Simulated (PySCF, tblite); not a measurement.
# C₆H₉GeNO: geometry, infrared bands and NMR shifts

Aim: predict the infrared bands and NMR shifts of C₆H₉GeNO (`N#C[C@@H]1[CH2][GeH2][C@@]12C[C@@H]2O`).

Programs: tblite 0.8.0 and PySCF 2.14.0, with density-fitted response routines of our own. Each step states its level of theory. These are calculated values for one molecule in the gas phase, unless marked as measured. Atoms are numbered from 0 throughout.

### 1 Starting geometry

18 atoms, charge 0, multiplicity 1; geometry from: force field or distance geometry start.

Bonds of the start (Å): N0–C1 1.17, C1–C2 1.45, C2–C3 1.53, C3–Ge4 1.95, Ge4–C5 1.88, C5–C6 1.46, C6–C7 1.52, C7–O8 1.38, C5–C2 1.46, C7–C5 1.50, C2–H9 1.12, C3–H10 1.10, C3–H11 1.11, Ge4–H12 1.54, Ge4–H13 1.53, C6–H14 1.13, C6–H15 1.10, C7–H16 1.11, O8–H17 0.97.

### 2 Geometry optimisation with GFN2-xTB

The job: settings as JSON, then the geometry in Å.

```
{"job": {"kind": "relax", "xc": "GFN2-xTB", "basis": "xTB"}, "charge": 0, "multiplicity": 1}
N     -1.381800    -2.443100     1.817000
C     -1.301400    -1.387700     1.317000
C     -1.163500    -0.074600     0.722300
C     -1.588200     0.008300    -0.750300
Ge    -0.376000     1.504400    -1.036700
C      0.175600     0.275100     0.271600
C      1.411300     0.258800     1.052400
C      1.221900    -0.735900    -0.082700
O      1.941100    -0.427800    -1.220100
H     -1.745600     0.716800     1.257000
H     -2.653700     0.219500    -0.939000
H     -1.253700    -0.837400    -1.381700
H      0.240800     1.428700    -2.440800
H     -1.048600     2.819400    -0.639800
H      1.486000    -0.246700     2.055600
H      2.221900     0.991900     0.897400
H      0.922300    -1.779900     0.144600
H      2.882900    -0.283500    -1.055700
```

Started as:

```console
OMP_NUM_THREADS=1 python probes_run.py task.json out
```

The driver reads the jobs from task.json and runs them one after another.

Standard output:

```text
step      E/eV     max force
  0    -713.03001    3.709
  1    -713.31183    9.431
  2    -713.51122    4.429
  3    -713.80195    1.685
  4    -713.88635    0.573
  5    -713.95447    1.216
  6    -713.99286    0.747
  7    -714.02626    0.398
  8    -714.05321    0.498
  9    -714.07451    0.552
 10    -714.08872    0.317
 11    -714.09879    0.236
 12    -714.10764    0.250
 13    -714.11601    0.238
 14    -714.12427    0.234
 15    -714.13226    0.222
 16    -714.13922    0.224
 17    -714.14470    0.206
 18    -714.14897    0.182
 19    -714.15318    0.210
 20    -714.15819    0.203
 21    -714.16388    0.220
 22    -714.16983    0.174
 23    -714.17586    0.209
 24    -714.18180    0.226
 25    -714.18704    0.283
 26    -714.19097    0.219
 27    -714.19369    0.130
 28    -714.19493    0.358
 29    -714.19750    0.153
 30    -714.19954    0.113
 31    -714.20176    0.096
 32    -714.20311    0.105
 33    -714.20432    0.093
 34    -714.20577    0.092
 35    -714.20748    0.099
 36    -714.20976    0.153
 37    -714.21234    0.139
 38    -714.21465    0.110
 39    -714.21653    0.103
 40    -714.21832    0.124
 41    -714.22032    0.155
 42    -714.22266    0.129
 43    -714.22523    0.116
 44    -714.22789    0.137
 45    -714.23071    0.145
 46    -714.23368    0.144
 47    -714.23657    0.141
 48    -714.23924    0.147
 49    -714.24105    0.120
 50    -714.24207    0.113
 51    -714.24302    0.075
 52    -714.24416    0.073
 53    -714.24552    0.092
 54    -714.24666    0.130
 55    -714.24749    0.153
 56    -714.24808    0.062
 57    -714.24867    0.045
 58    -714.24910    0.050
 59    -714.24961    0.055
 60    -714.25004    0.044
 61    -714.25043    0.038
 62    -714.25075    0.039
 63    -714.25101    0.035
 64    -714.25125    0.037
 65    -714.25151    0.049
 66    -714.25184    0.046
 67    -714.25220    0.045
 68    -714.25257    0.074
 69    -714.25291    0.074
 70    -714.25322    0.077
 71    -714.25346    0.032
 72    -714.25363    0.028
 73    -714.25376    0.032
 74    -714.25390    0.037
 75    -714.25404    0.033
 76    -714.25416    0.025
 77    -714.25424    0.017
 78    -714.25430    0.022
 79    -714.25437    0.020
 80    -714.25446    0.026
 81    -714.25454    0.020
 82    -714.25459    0.018
 83    -714.25463    0.021
 84    -714.25468    0.019
 85    -714.25474    0.019
 86    -714.25480    0.018
 87    -714.25485    0.021
 88    -714.25488    0.022
 89    -714.25492    0.020
 90    -714.25496    0.014
 91    -714.25499    0.015
 92    -714.25501    0.017
 93    -714.25503    0.016
 94    -714.25505    0.013
 95    -714.25506    0.009
```

Relaxation path: (not every step is listed)

```csv
step,energy from step 0 (eV),largest force (eV/Å)
0,0.0000,3.7094
1,-0.2818,9.4313
2,-0.4812,4.4293
3,-0.7719,1.6850
4,-0.8563,0.5729
5,-0.9245,1.2158
6,-0.9629,0.7466
7,-0.9963,0.3976
8,-1.0232,0.4985
16,-1.1092,0.2242
24,-1.1518,0.2260
32,-1.1731,0.1046
40,-1.1883,0.1243
48,-1.2092,0.1472
56,-1.2181,0.0616
64,-1.2212,0.0370
72,-1.2236,0.0281
80,-1.2245,0.0264
88,-1.2249,0.0220
90,-1.2250,0.0144
91,-1.2250,0.0146
92,-1.2250,0.0172
93,-1.2250,0.0164
94,-1.2250,0.0126
95,-1.2251,0.0088
```

Distances of close pairs at the start and the end, largest changes first:

```csv
bond,before (Å),after (Å),change (Å)
Ge4–C5,1.878,1.967,+0.088
C2–C5,1.456,1.532,+0.077
C3–Ge4,1.947,2.006,+0.059
C6–H14,1.126,1.081,-0.045
C5–C6,1.462,1.500,+0.038
Ge4–H12,1.535,1.498,-0.038
N0–C1,1.171,1.145,-0.026
C6–H15,1.104,1.081,-0.023
```

The next job starts from the end point, and lists it.

### 3 Vibrational analysis with GFN2-xTB

The job: settings as JSON, then the geometry in Å.

```
{"job": {"kind": "ir", "xc": "GFN2-xTB", "basis": "xTB"}, "charge": 0, "multiplicity": 1}
N     -1.277369    -2.733075     1.145639
C     -1.238826    -1.608619     0.934581
C     -1.163375    -0.207779     0.635703
C     -1.954190     0.190756    -0.638459
Ge    -0.429290     1.334490    -1.262929
C      0.240226     0.268446     0.247840
C      1.414868     0.401279     1.170397
C      1.422351    -0.619859     0.070788
O      2.139144    -0.344721    -1.094882
H     -1.517678     0.354237     1.507180
H     -2.926408     0.627429    -0.422994
H     -2.106966    -0.674192    -1.283377
H      0.149047     1.113857    -2.626905
H     -0.559348     2.817909    -1.004443
H      1.314157     0.045789     2.186605
H      2.047006     1.270359     1.056705
H      1.367482    -1.673108     0.334932
H      3.070409    -0.556881    -0.968038
```

Standard output:

```text
mode    cm-1     km/mol
  1      46.6      4.64
  2     105.5      6.99
  3     120.4      3.82
  4     146.8      4.10
  5     197.7      2.16
  6     267.3     35.31
  7     295.2    113.67
  8     360.1      7.38
  9     378.2     16.40
 10     409.6      9.33
 11     440.1      7.90
 12     442.3      6.85
 13     528.8     20.67
 14     552.1     15.94
 15     565.2    153.80
 16     597.5     14.93
 17     637.8     21.15
 18     736.6     57.64
 19     801.6    248.26
 20     815.6     17.38
 21     861.7      2.74
 22     948.5      2.59
 23     981.1     16.09
 24     995.9      7.36
 25    1037.5      4.28
 26    1056.2      2.81
 27    1071.1      5.71
 28    1079.5      2.52
 29    1128.9      2.68
 30    1150.5     28.17
 31    1164.9     21.30
 32    1198.2     49.27
 33    1218.2     88.55
 34    1268.6      4.50
 35    1275.5      5.72
 36    1390.1      7.90
 37    1444.4      2.34
 38    1459.8     16.38
 39    1907.6    330.37
 40    2026.3    403.57
 41    2396.5    220.74
 42    2913.1     23.31
 43    2984.4     16.69
 44    2985.5     45.71
 45    3004.9     27.78
 46    3062.5     24.15
 47    3080.3     25.02
 48    3531.8      6.68
```

Which atoms move in the most intense modes:

```csv
cm⁻¹,km/mol,atoms
295,113.7,H17 64 %
565,153.8,"H13 56 %, H12 29 %"
737,57.6,"C3 27 %, H10 26 %, H11 17 %"
802,248.3,"H13 49 %, H12 47 %"
1218,88.5,"H17 47 %, H9 13 %, H16 13 %"
1908,330.4,"H13 87 %, H12 12 %"
2026,403.6,"H12 86 %, H13 12 %"
2396,220.7,"C1 60 %, N0 39 %"
```

### 4 Nuclear shieldings: PBE0/pcSseg-1

Settings changed since step 3:

```diff
@@ -1,2 +1,2 @@
-{"job": {"kind": "ir", "xc": "GFN2-xTB", "basis": "xTB"}, "charge": 0, "multiplicity": 1}
+{"job": {"kind": "nmr", "xc": "PBE0", "basis": "pcSseg-1"}, "charge": 0, "multiplicity": 1}
 N     -1.277369    -2.733075     1.145639
```

Level: GIAO PBE0/pcSseg-1 NMR shielding, non-relativistic, gas phase.

Standard output:

```text
coarse grid: 71048 points
cycle   1  E = -2439.8606761520  dE =  8.322e-01  |g| = 1.099e+00  |ddm| = 4.163e+00
cycle   2  E = -2439.6829633831  dE =  1.777e-01  |g| = 1.426e+00  |ddm| = 1.780e+00
cycle   3  E = -2439.9796504924  dE = -2.967e-01  |g| = 3.595e-01  |ddm| = 1.268e+00
cycle   4  E = -2440.0037222753  dE = -2.407e-02  |g| = 1.197e-01  |ddm| = 3.141e-01
cycle   5  E = -2440.0064493082  dE = -2.727e-03  |g| = 2.690e-02  |ddm| = 1.043e-01
cycle   6  E = -2440.0065761848  dE = -1.269e-04  |g| = 5.542e-03  |ddm| = 2.388e-02
cycle   7  E = -2440.0065813189  dE = -5.134e-06  |g| = 1.125e-03  |ddm| = 6.303e-03
final grid: 150840 points
cycle   8  E = -2440.0065778387  dE = -1.567e-08  |g| = 1.293e-03  |ddm| = 3.861e-03
cycle   9  E = -2440.0065775768  dE =  2.619e-07  |g| = 1.783e-03  |ddm| = 2.856e-03
cycle  10  E = -2440.0065781871  dE = -6.103e-07  |g| = 2.613e-04  |ddm| = 1.572e-03
cycle  11  E = -2440.0065782006  dE = -1.346e-08  |g| = 9.395e-05  |ddm| = 2.738e-04
cycle  12  E = -2440.0065782024  dE = -1.772e-09  |g| = 1.333e-05  |ddm| = 7.192e-05
cycle  13  E = -2440.0065782024  dE = -3.092e-11  |g| = 2.771e-06  |ddm| = 1.281e-05
converged SCF energy = -2440.0065782024

GIAO shielding tensors (ppm)
atom      isotropic    diamagn.    paramagn.     s11        s22        s33       span
  0 N      -32.179     341.106    -373.285   -188.775   -180.592    272.829    461.604
  1 C       62.021     260.505    -198.483    -57.934    -52.247    296.245    354.178
  2 C      156.482     248.162     -91.679    136.837    158.892    173.719     36.882
  3 C      164.713     250.897     -86.184    137.671    160.702    195.766     58.095
  4 Ge    1452.672    2754.242   -1301.570   1359.456   1457.386   1541.172    181.716
  5 C      155.627     252.032     -96.404    120.385    130.546    215.951     95.566
  6 C      164.855     252.085     -87.230    143.361    154.309    196.894     53.533
  7 C      130.979     246.951    -115.972     93.207    107.228    192.501     99.294
  8 O      276.477     387.433    -110.956    243.768    275.798    309.866     66.097
  9 H       28.625      29.900      -1.274     25.420     26.615     33.841      8.421
 10 H       29.566      29.272       0.295     25.015     26.252     37.432     12.417
 11 H       29.372      30.071      -0.699     25.769     27.399     34.949      9.180
 12 H       26.756      28.387      -1.631     19.997     22.387     37.884     17.886
 13 H       27.001      28.729      -1.728     20.945     21.643     38.415     17.470
 14 H       30.980      31.518      -0.538     25.495     27.808     39.638     14.143
 15 H       30.967      31.341      -0.374     25.121     28.352     39.429     14.308
 16 H       27.732      32.287      -4.556     22.387     26.922     33.885     11.499
 17 H       30.422      30.366       0.056     20.619     26.193     44.455     23.836
```

Run time: 1.9 min. Hardware: 1 thread of Arm Neoverse N1, shared host; peak memory 1.1 GiB.

Shifts follow as δ = σ(reference) − σ, with reference shieldings (ppm) from runs at the same level and on the same kind of geometry: 1H TMS 31.72, 13C TMS 186.9, 15N NH3 267.7, 17O H2O 336.1, 73Ge GeMe4 1331. The references are single molecules in the gas phase, so shifts against H2O, NH3, PH3, H3PO4 or CFCl3 are not on the usual liquid scales and can be off by tens of ppm.

```csv
atoms,environment,σ (ppm),δ (ppm)
C1,nitrile carbon,62.0,124.9
C7,three-membered-ring carbon,131.0,55.9
C5,three-membered-ring carbon,155.6,31.3
C2,sp3 CH α to a nitrile,156.5,30.4
C3,sp3 CH2 bonded to Ge,164.7,22.2
C6,three-membered-ring carbon,164.9,22.1
H12,"hydrogen on a germanium bonded to 2 C, in a 4-membered ring",26.76,4.96
H13,"hydrogen on a germanium bonded to 2 C, in a 4-membered ring",27.00,4.72
H16,hydrogen on a three-membered-ring carbon,27.73,3.99
H9,hydrogen on an sp3 CH α to a nitrile,28.63,3.09
H11,hydrogen on an sp3 CH2 bonded to Ge,29.37,2.34
H10,hydrogen on an sp3 CH2 bonded to Ge,29.57,2.15
H17,hydrogen on an alcohol oxygen,30.42,1.29
H15,hydrogen on a three-membered-ring carbon,30.97,0.75
H14,hydrogen on a three-membered-ring carbon,30.98,0.74
N0,nitrile nitrogen,-32.2,299.9
Ge4,"germanium bonded to 2 C, 2 H, in a 4-membered ring",1453,-122
O8,alcohol oxygen,276.5,59.6
```

Charges from the same density, by scheme (e):

```csv
atoms,Mulliken,IAO,Hirshfeld,ESP fit
N0,-0.26,-0.26,-0.23,-0.47
C1,0.13,0.14,0.09,0.31
C2,-0.17,-0.15,-0.01,0.08
C3,-0.37,-0.49,-0.14,-0.57
Ge4,0.56,0.63,0.35,0.43
C5,-0.61,-0.23,-0.08,0.03
C6,-0.08,-0.32,-0.11,-0.64
C7,0.13,0.07,0.02,0.24
O8,-0.43,-0.54,-0.21,-0.64
```

Mayer bond orders: N0–C1 3.04, C1–C2 0.98, C2–C3 0.94, C3–Ge4 0.93, Ge4–C5 0.81, C5–C6 0.92, C6–C7 0.97, C7–O8 0.98, C5–C2 0.91, C7–C5 0.89.

Ring of atoms C2, C3, Ge4, C5: NICS(0) -0.5, NICS(1) -0.6, NICS(1)zz 5.3 ppm (means of both faces).

Ring of atoms C5, C6, C7: NICS(0) -42.2, NICS(1) -8.9, NICS(1)zz -19.6 ppm (means of both faces; NICS(1) differs between them: -10.2 and -7.7).

The two faces differ (NICS(1)zz -16.3 and -23.0 ppm).

In rings of three or four atoms NICS is ruled by the nearby σ bonds, so it says little on aromaticity.

Orbitals, density, ELF and potential are computed afterwards from the orbital file.

Frontier orbitals at PBE0/pcSseg-1, with the share of their density that lies nearest to each atom:

```csv
orbital,energy (eV),lies on
HOMO,-7.50,"O8 23 %; C6 18 %; C5, C7 about 13 % each"
LUMO,-0.10,"Ge4 21 %; H12, H13 about 13 % each; N0 10 %"
```

ELF in a plane through or near 6 of the atoms.

Values, 10 rows by 14 columns:
```
0.00 0.00 0.00 0.00 0.00 0.00 0.00 0.00 0.00 0.00 0.00 0.00 0.00 0.00
0.00 0.00 0.00 0.00 0.00 0.00 0.00 0.40 0.70 0.43 0.01 0.00 0.00 0.00
0.00 0.00 0.00 0.00 0.00 0.00 0.15 0.83 0.65 0.83 0.23 0.00 0.00 0.00
0.00 0.00 0.00 0.00 0.81 0.96 0.05 0.55 0.82 0.64 0.12 0.00 0.00 0.00
0.00 0.00 0.00 0.01 0.41 0.95 0.55 0.03 0.08 0.05 0.19 0.03 0.00 0.00
0.00 0.00 0.70 0.96 0.66 0.62 0.15 0.07 0.21 0.97 0.95 0.07 0.01 0.00
0.00 0.00 0.05 0.32 0.79 0.69 0.03 0.42 0.33 0.30 0.10 0.01 0.00 0.00
0.00 0.00 0.00 0.00 0.01 0.01 0.97 1.00 0.85 0.11 0.01 0.00 0.00 0.00
0.00 0.00 0.00 0.00 0.00 0.01 0.50 0.87 0.30 0.01 0.00 0.00 0.00 0.00
0.00 0.00 0.00 0.00 0.00 0.00 0.00 0.00 0.00 0.00 0.00 0.00 0.00 0.00
```
The map spans 11.2 Å across and 11.0 Å up, centred on the molecule. Atoms in the plane (x, y in Å): N0 (1.0, 2.9), O8 (-2.0, -0.7), H11 (2.2, -0.2), H12 (0.2, -2.6), H16 (-1.5, 1.3), H17 (-3.0, -0.5).

log10 of the density (e/Å³) in the same plane.

Ten even steps from ' ' (-4.0) to '@' (1.0):
```
                                                        
                          ..::::--::::..                
                        ::--==++++++==--::              
                      ::--==**######**++--::            
                ....::::==++##%%@@%%##++==::..          
              ::::------==++##%%@@%%##++==--..          
          ..::--==++++++++++**######**++==--..          
          ..--==**######**++++********++==--::..        
        ..::==++**######**++++++++++++++++==--::..      
      ..--==++**########**++++++++**####**++==--::      
      --==**##%%@@@@%%##**++++++****%%%%##**==--::..    
      --==**##%%@@@@%%**++++++++****####**++==--::      
      ..--==++**####****++**********++++++==--::..      
        ..::--==++++++++++######****++==----::..        
            ..::------==**##%%##**++==--::::            
                ..::--==++******++==--::..              
                  ..::::--========--::....              
                      ..::::::::::::..                  
                            ..                          
                                                        
```
The map spans 11.2 Å across and 11.0 Å up, centred on the molecule. Atoms in the plane (x, y in Å): N0 (1.0, 2.9), O8 (-2.0, -0.7), H11 (2.2, -0.2), H12 (0.2, -2.6), H16 (-1.5, 1.3), H17 (-3.0, -0.5).

On the surface of density 0.002 e/bohr³ the electrostatic potential runs from -1.83 V near N0 to 2.11 V near H17.

### 5 What came out

```
                                 quantity                                                     value
strongest single infrared mode (GFN2-xTB)                                     2026 cm⁻¹, 404 km/mol
             zero-point energy (GFN2-xTB)                                             81.6 kcal/mol
   13C shifts against TMS (PBE0/pcSseg-1)                   124.9, 55.9, 31.3, 30.4, 22.2, 22.1 ppm
    1H shifts against TMS (PBE0/pcSseg-1)  4.96, 4.72, 3.99, 3.09, 2.34, 2.15, 1.29, 0.75, 0.74 ppm
   15N shifts against NH3 (PBE0/pcSseg-1)                                                 299.9 ppm
73Ge shifts against GeMe4 (PBE0/pcSseg-1)                                                  -122 ppm
   17O shifts against H2O (PBE0/pcSseg-1)                                                  59.6 ppm
    surface potential, least and greatest                                        -1.83 V and 2.11 V
```

**Reading.** The optimisation took 95 steps and gained 1.225 eV; among the close pairs (by a distance rule), Ge4–C5 changed most, from 1.878 to 1.967 Å. No mode is imaginary among the 48: a minimum at this level. The strongest single mode, at 2026 cm⁻¹, moves mainly H12. Unscaled tight-binding wavenumbers are off by several per cent, some by more. Its intensities can rank the bands wrongly. C1 (nitrile carbon) lies farthest downfield among carbon, at 124.9 ppm; typical of a nitrile. At PBE0/pcSseg-1: Shielding is most anisotropic at N0 (span 462 ppm, paramagnetic term -373 ppm). Spin-orbit coupling is left out, which matters for shieldings and couplings at and beside the heavy atoms.
